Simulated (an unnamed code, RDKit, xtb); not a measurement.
**C5H4Cl2F2: which of the isomers drawn lies lowest?**

A sample of isomers of C5H4Cl2F2 is drawn. Aim: find which of them has the lowest free energy at 298.15 K, then its properties. The sample is small against all isomers, and the most stable one of this formula need not be in it.

The funnel: GFN2-xTB relaxations, single points with a density functional, relaxations at B3LYP-D3(BJ)/def2-SVP, harmonic vibrations (at GFN2-xTB), and a last energy at a higher level. All values are calculated.

### 1 Drawing up candidates

Isomers were taken from a list of plausible structures; this is a sample, not all of them. That gives 6 candidates.

| label | SMILES | spin |
| --- | --- | --- |
| c061 | C#C[C@@](F)(Cl)[C@H](F)CCl | singlet |
| c338 | C=C1[C@@H](F)[C@@H](Cl)[C@]1(F)Cl | singlet |
| c373 | FC(F)[C@H](Cl)C#CCCl | singlet |
| c456 | FC(F)C1=C(Cl)[C@@H]1CCl | singlet |
| c715 | C=C(F)[C@](F)(Cl)C(=C)Cl | singlet |
| c949 | F[C@@]1(CCl)[C@@]2(F)C[C@@]12Cl | singlet |

Candidates are built by distance geometry, with a force field where one applies, in up to four conformers (letters a to d).

**Question.** With final energies at CCSD(T)/def2-SVP + MP2/def2-TZVPP - MP2/def2-SVP, which structure will this search put lowest in free energy, and by what margin?

| quantity | value |
| --- | --- |
| lowest structure found | C=C(F)[C@](F)(Cl)C(=C)Cl, singlet |
| next finalist | C=C1[C@@H](F)[C@@H](Cl)[C@]1(F)Cl, singlet, 5.1 kcal/mol higher in G |
| share at equilibrium, among the finalists | 100.0 % |

`C=C(F)[C@](F)(Cl)C(=C)Cl` comes out lowest. Among the finalists first place is clear (5.1 kcal/mol); structures outside the list aren't covered. r2SCAN-D4/def2-SVP, B3LYP-D3(BJ)/def2-SVP, HF/def2-SVP and MP2/def2-SVP already put its bonding pattern lowest among the structures in one piece; GFN2-xTB and HF/STO-3G favour the singlet C=C1[C@@H](F)[C@@H](Cl)[C@]1(F)Cl. 4 minima inside the window were never screened. Lowest found is not proven lowest: the search is finite, and each finalist counts with one conformer. Only 6 drawn patterns were tried, so whole families of isomers are missing, and the result ranks this sample alone. The lowest isomer need not be the one that is made and kept in a bottle, which depends on barriers.
